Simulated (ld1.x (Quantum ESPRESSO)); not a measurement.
# Tin: generating and testing a PAW potential

Do these settings give a usable potential? It is generated, then checked for transferability, scattering, ghosts and hardness.

The numbers are computed with ld1.x (Quantum ESPRESSO) 7.5 (LDA (PW92), scalar-relativistic, spin-unpolarised reference atom).

## Step 1: Settings

The settings as typed:

| Item | Value |
| --- | --- |
| element | tin (Sn, Z = 50) |
| type | PAW |
| frozen core | [Ar] 3d10 4s2 |
| valence charge | 20 |
| reference configuration | 4p6 4d10 5s2 5p2 |
| partial waves | 5s (bound): rcut 1.60, rcutus 1.80 bohr; 5s channel at 0.6 Ry: rcut 1.60, rcutus 1.80 bohr; 4p (bound): rcut 1.40, rcutus 1.75 bohr; 5p (bound): rcut 1.40, rcutus 1.75 bohr; 4d (bound): rcut 1.05, rcutus 1.30 bohr; 4d channel at 1.65 Ry: rcut 1.05, rcutus 1.30 bohr |
| local potential | all-electron potential smoothed inside 1.00 bohr (lloc = -1) |
| core correction | Bessel-smoothed model core inside 0.75 bohr |
| augmentation charge | PSQ, inside the norm-conserving radii |

An earlier all-electron run gives the scale for the radii.

All-electron outer shells of the reference configuration (LDA (PW92), scalar-relativistic, ld1.x):

| shell | level (eV) | outermost node (bohr) | outermost maximum (bohr) |
| --- | --- | --- | --- |
| 3d | -473.69 | – | 0.25 |
| 4s | -133.66 | 0.40 | 0.74 |
| 4p | -89.56 | 0.41 | 0.79 |
| 4d | -25.90 | 0.39 | 0.88 |
| 5s | -10.81 | 0.98 | 2.01 |
| 5p | -3.87 | 1.09 | 2.55 |

## Step 2: Generation

Input file Sn.in:

```
 &input
   title='Sn', zed=50., rel=1, dft='PW', iswitch=3,
   config='[Kr] 4d10 5s2 5p2',
   nld=3, rlderiv=1.95, eminld=-9.0, emaxld=5.0, deld=0.04
 /
 &inputp
   pseudotype=3, lpaw=.true., tm=.true., lloc=-1, rcloc=1.00,
   nlcc=.true., new_core_ps=.true., rcore=0.75,
   which_augfun='PSQ', rmatch_augfun_nc=.true.,
   file_pseudopw='Sn.UPF', file_wfcaegen='ae.wfc', file_wfcncgen='nc.wfc', file_beta='beta', file_chi='chi', file_wfcusgen='us.wfc'
 /
6
5S  1  0   2.00   0.00  1.60  1.80  0.0
5S  1  0   0.00   0.60  1.60  1.80  0.0
4P  2  1   6.00   0.00  1.40  1.75  0.0
5P  3  1   2.00   0.00  1.40  1.75  0.0
4D  3  2  10.00   0.00  1.05  1.30  0.0
4D  3  2   0.00   1.65  1.05  1.30  0.0
 &test
   configts(1)='4p6 4d10 5s2 5p2'
 /
```

The run is started by

```sh
$ ld1.x < Sn.in > Sn.out
```

Output in Sn.out (without the banner and most projector matrices):

```text
     Program LD1 v.7.5
     --------------------------- All-electron run ----------------------------

     Sn
     scalar relativistic calculation

     atomic number is 50.00
     dft =PW   lsd =0 sic =0 latt =0  beta=0.20 tr2=1.0E-14
     Exchange-correlation= PW
                           (   1   4   0   0   0   0   0)
     mesh =1243 r(mesh) = 100.78374 a.u. xmin = -7.00 dx = 0.01250
     1 Ry =  13.60569312 eV, c = 137.03599908

     n l     nl                  e(Ry)          e(Ha)          e(eV)
     1 0     1S 1( 2.00)     -2130.0013     -1065.0006    -28980.1438
     2 0     2S 1( 2.00)      -321.6207      -160.8104     -4375.8727
     2 1     2P 1( 6.00)      -288.8957      -144.4479     -3930.6266
     3 0     3S 1( 2.00)       -62.0248       -31.0124      -843.8910
     3 1     3P 1( 6.00)       -51.3300       -25.6650      -698.3808
     4 0     4S 1( 2.00)        -9.8236        -4.9118      -133.6574
     4 1     4P 1( 6.00)        -6.5827        -3.2914       -89.5628
     3 2     3D 1(10.00)       -34.8155       -17.4077      -473.6889
     4 2     4D 1(10.00)        -1.9039        -0.9520       -25.9040
     5 0     5S 1( 2.00)        -0.7946        -0.3973       -10.8106
     5 1     5P 1( 2.00)        -0.2843        -0.1421        -3.8677

     final scf error:  7.7E-15 reached in  29 iterations

     Etot =  -12343.733368 Ry,   -6171.866684 Ha, -167945.048200 eV

     Ekin =   12884.596380 Ry,    6442.298190 Ha,  175303.864366 eV
     Encl =  -29860.120378 Ry,  -14930.060189 Ha, -406267.634484 eV
     Eh   =    4950.550539 Ry,    2475.275270 Ha,   67355.671425 eV
     Exc  =    -318.759909 Ry,    -159.379955 Ha,   -4336.949507 eV

     normalization and overlap integrals

     s(1S/1S) =  1.000000  <r> =   0.0291  <r2> =    0.0011  r(max) =   0.0188
     s(2S/2S) =  1.000000  <r> =   0.1256  <r2> =    0.0186  r(max) =   0.1068
     s(2P/2P) =  1.000000  <r> =   0.1096  <r2> =    0.0147  r(max) =   0.0853
     s(3S/3S) =  1.000000  <r> =   0.3399  <r2> =    0.1321  r(max) =   0.3090
     s(3P/3P) =  1.000000  <r> =   0.3381  <r2> =    0.1327  r(max) =   0.3013
     s(4S/4S) =  1.000000  <r> =   0.8183  <r2> =    0.7583  r(max) =   0.7412
     s(4P/4P) =  1.000000  <r> =   0.8858  <r2> =    0.8977  r(max) =   0.7890
     s(3D/3D) =  1.000000  <r> =   0.3148  <r2> =    0.1177  r(max) =   0.2498
     s(4D/4D) =  1.000000  <r> =   1.1010  <r2> =    1.4446  r(max) =   0.8829
     s(5S/5S) =  1.000000  <r> =   2.3833  <r2> =    6.4960  r(max) =   2.0147
     s(5P/5P) =  1.000000  <r> =   3.2214  <r2> =   12.1613  r(max) =   2.5548

     ------------------------ End of All-electron run ------------------------

     --------------------- Generating PAW atomic setup --------------------

      Generating local potential from pseudized AE potential:
      Matching radius rcloc =   1.0000

      Local pseudo, rcloc= 0.988 Estimated cut-off energy=    25.53 Ry

      Computing core charge for nlcc:

       r > 0.75 : true rho core
      Core charge pseudized with two Bessel functions
      Integrated core pseudo-charge :   6.35
      Wfc-us  5S rcutus= 1.800  Estimated cut-off energy=    13.06 Ry
      Wfc-us  5S rcutus= 1.800  Estimated cut-off energy=    14.82 Ry
      Wfc-us  4P rcutus= 1.756  Estimated cut-off energy=    28.90 Ry
      Wfc-us  5P rcutus= 1.756  Estimated cut-off energy=    22.10 Ry
      Wfc-us  4D rcutus= 1.301  Estimated cut-off energy=    68.72 Ry
      Wfc-us  4D rcutus= 1.301  Estimated cut-off energy=    96.73 Ry

     Required augmentation: PSQ   radius:    1.800000

     Q pseudized with Bessel functions
     Expected ecutrho=     451.8169 due to l1=  2   l2=  2

     Estimated PAW energy = -616.540852 Ryd

     The PAW screened D coefficients
     0.82177     0.94269     0.00000     0.00000     0.00000     0.00000
     0.94269     1.08076     0.00000     0.00000     0.00000     0.00000
     0.00000     0.00000    -2.42012    -0.74673     0.00000     0.00000
     0.00000     0.00000    -0.74673     0.14032     0.00000     0.00000
     0.00000     0.00000     0.00000     0.00000     0.45020     0.54650
     0.00000     0.00000     0.00000     0.00000     0.54650     0.51289

     The PAW descreened D coefficients (US)
     2.82599     2.78552     0.00000     0.00000     0.00000     0.00000
     2.78552     2.73218     0.00000     0.00000     0.00000     0.00000
     0.00000     0.00000    11.79019     3.93225     0.00000     0.00000
     0.00000     0.00000     3.93225     1.36869     0.00000     0.00000
     0.00000     0.00000     0.00000     0.00000     5.65391     3.58035
     0.00000     0.00000     0.00000     0.00000     3.58035     2.29576

     ------------------- End of pseudopotential generation -------------------

     [... the all-electron block is printed once more ...]


     Computing logarithmic derivative in   1.95277
     Computing logarithmic derivative in   1.95277
     Computing the partial wave expansion
     R is outside the sphere for l=    0 j= 0.00
     R is outside the sphere for l=    0 j= 0.00
     R is outside the sphere for l=    1 j= 0.00
     R is outside the sphere for l=    1 j= 0.00
     R is outside the sphere for l=    2 j= 0.00
     R is outside the sphere for l=    2 j= 0.00

     ---------------------- Testing the pseudopotential ----------------------

     Sn
     scalar relativistic calculation

     atomic number is 50.00   valence charge is 20.00
     dft = SLA  PW   NOGX NOGC   lsd =0 sic =0 latt =0  beta=0.20 tr2=1.0E-14
     mesh =1243 r(mesh) = 100.78374 xmin = -7.00 dx = 0.01250

     n l     nl             e AE (Ry)        e PS (Ry)    De AE-PS (Ry)
     2 1     4P   1( 6.00)       -6.58275       -6.58270       -0.00004
     3 2     4D   1(10.00)       -1.90391       -1.90389       -0.00002
     1 0     5S   1( 2.00)       -0.79456       -0.79456       -0.00001
     3 1     5P   1( 2.00)       -0.28427       -0.28426       -0.00001

     eps = 2.0E-15  iter =  6

     Etot =  -12343.733368 Ry,   -6171.866684 Ha, -167945.048200 eV
     Etotps =  -616.540981 Ry,    -308.270490 Ha,   -8388.467382 eV

     Ekin =     476.672709 Ry,     238.336355 Ha,    6485.462604 eV
     Encl =   -1060.999521 Ry,    -530.499761 Ha,  -14435.633890 eV
     Ehrt =     286.545854 Ry,     143.272927 Ha,    3898.654958 eV
     Ecxc =    -318.760023 Ry,    -159.380012 Ha,   -4336.951054 eV
     (Ecc =     -14.272210 Ry,      -7.136105 Ha,    -194.183305 eV)

     ---------------------- End of pseudopotential test ----------------------
```

It took 2.1 s on 1 thread of Neoverse-V2, shared host. This counts the later configuration tests of the new file too.

Partial waves on a coarse radial grid (AE all-electron, PS pseudo):

```csv
r (bohr),5s AE,5s PS
0.090,-0.1522,0.0009
0.180,0.1230,0.0036
0.270,0.2258,0.0096
0.360,0.0723,0.0203
0.450,-0.1423,0.0369
0.540,-0.2963,0.0602
0.630,-0.3551,0.0907
0.720,-0.3288,0.1284
0.810,-0.2433,0.1729
0.900,-0.1241,0.2234
0.990,0.0086,0.2788
1.080,0.1411,0.3376
1.170,0.2647,0.3980
1.260,0.3747,0.4583
1.350,0.4690,0.5165
1.440,0.5471,0.5707
1.530,0.6096,0.6192
1.620,0.6577,0.6604
1.710,0.6929,0.6932
1.800,0.7166,0.7166
1.890,0.7305,0.7305
1.980,0.7360,0.7360
2.070,0.7345,0.7345
2.160,0.7270,0.7270
2.250,0.7148,0.7148
2.340,0.6988,0.6988
```

(Continued in part 2 of 2.)
